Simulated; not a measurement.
What does this script print? It uses an electronic-structure code through its Python package.

The script reads `ch6al2o.xyz`:
```text
10

C    -0.82770   -0.13890   -1.55330
Al   -0.08950   -0.47860    0.22030
O    -0.08050   -2.19300    0.84650
Al    0.93390    1.39010    1.57370
H    -1.23770   -1.04620   -2.03580
H    -1.72400    0.62810   -1.45100
H    -0.07710    0.36070   -2.21660
H     0.85270   -2.54170    0.52990
H     1.50280    1.09320    3.05130
H     0.83020    2.87500    1.03800
```

Script `run_tae.py`:
```python
"""Atomisation energy of CH6Al2O at the given geometry."""

from collections import Counter

import dft as az


def total_energy(molecule, charge=0, unpaired=0):
    calc = molecule.calculation().basis(gaussian="pcseg-2").functional("HF").accuracy("high")
    if charge:
        calc = calc.charge(charge)
    if unpaired:
        calc = calc.spin("collinear", total=unpaired)
    return calc.run(threads=1, pin="off").report["free_energy_ev"]

system = az.Crystal.molecule_from_extxyz("ch6al2o.xyz")

# unpaired electrons of the ground-state atoms
unpaired = {"C": 2, "Al": 1, "O": 2, "H": 1}
counts = Counter(site.symbol for site in system.cartesian_sites)
atom_energy = {s: total_energy(az.Crystal.molecule().atom(s, (0, 0, 0)), 0, unpaired[s]) for s in counts}
whole = total_energy(system, 0, 0)
for s, e in atom_energy.items():
    print(f"{s:2s} x{counts[s]}  {e:14.5f} eV")
print(f"CH6Al2O: {whole:.5f} eV")
split = sum(counts[s] * e for s, e in atom_energy.items()) - whole
print(f"atomisation energy (no zero-point term): {96.485332 * split:.1f} kJ/mol, {split / sum(counts.values()):.3f} eV an atom")
```

Output of `python run_tae.py`:
```text
C  x1     -1025.57196 eV
Al x2     -6581.60005 eV
O  x1     -2035.71315 eV
H  x6       -13.60238 eV
CH6Al2O: -16330.11460 eV
atomisation energy (no zero-point term): 2317.1 kJ/mol, 2.402 eV an atom
```

2317.1 kJ/mol from the electronic energies, without the zero-point term.

Caveats:
- The settings weren't tested for convergence.
- The geometry is a force-field or estimated start, not a minimum of this method, and the basis set is short of its limit. All parts are taken at fixed geometry, without zero-point energy.
- Hartree-Fock leaves correlation out, so bond, atomisation and ionisation energies come out well too low.
- Hardware and time: 27 s on 1 thread of Arm Neoverse V1, with other jobs on the host, peak memory 1.1 GiB.
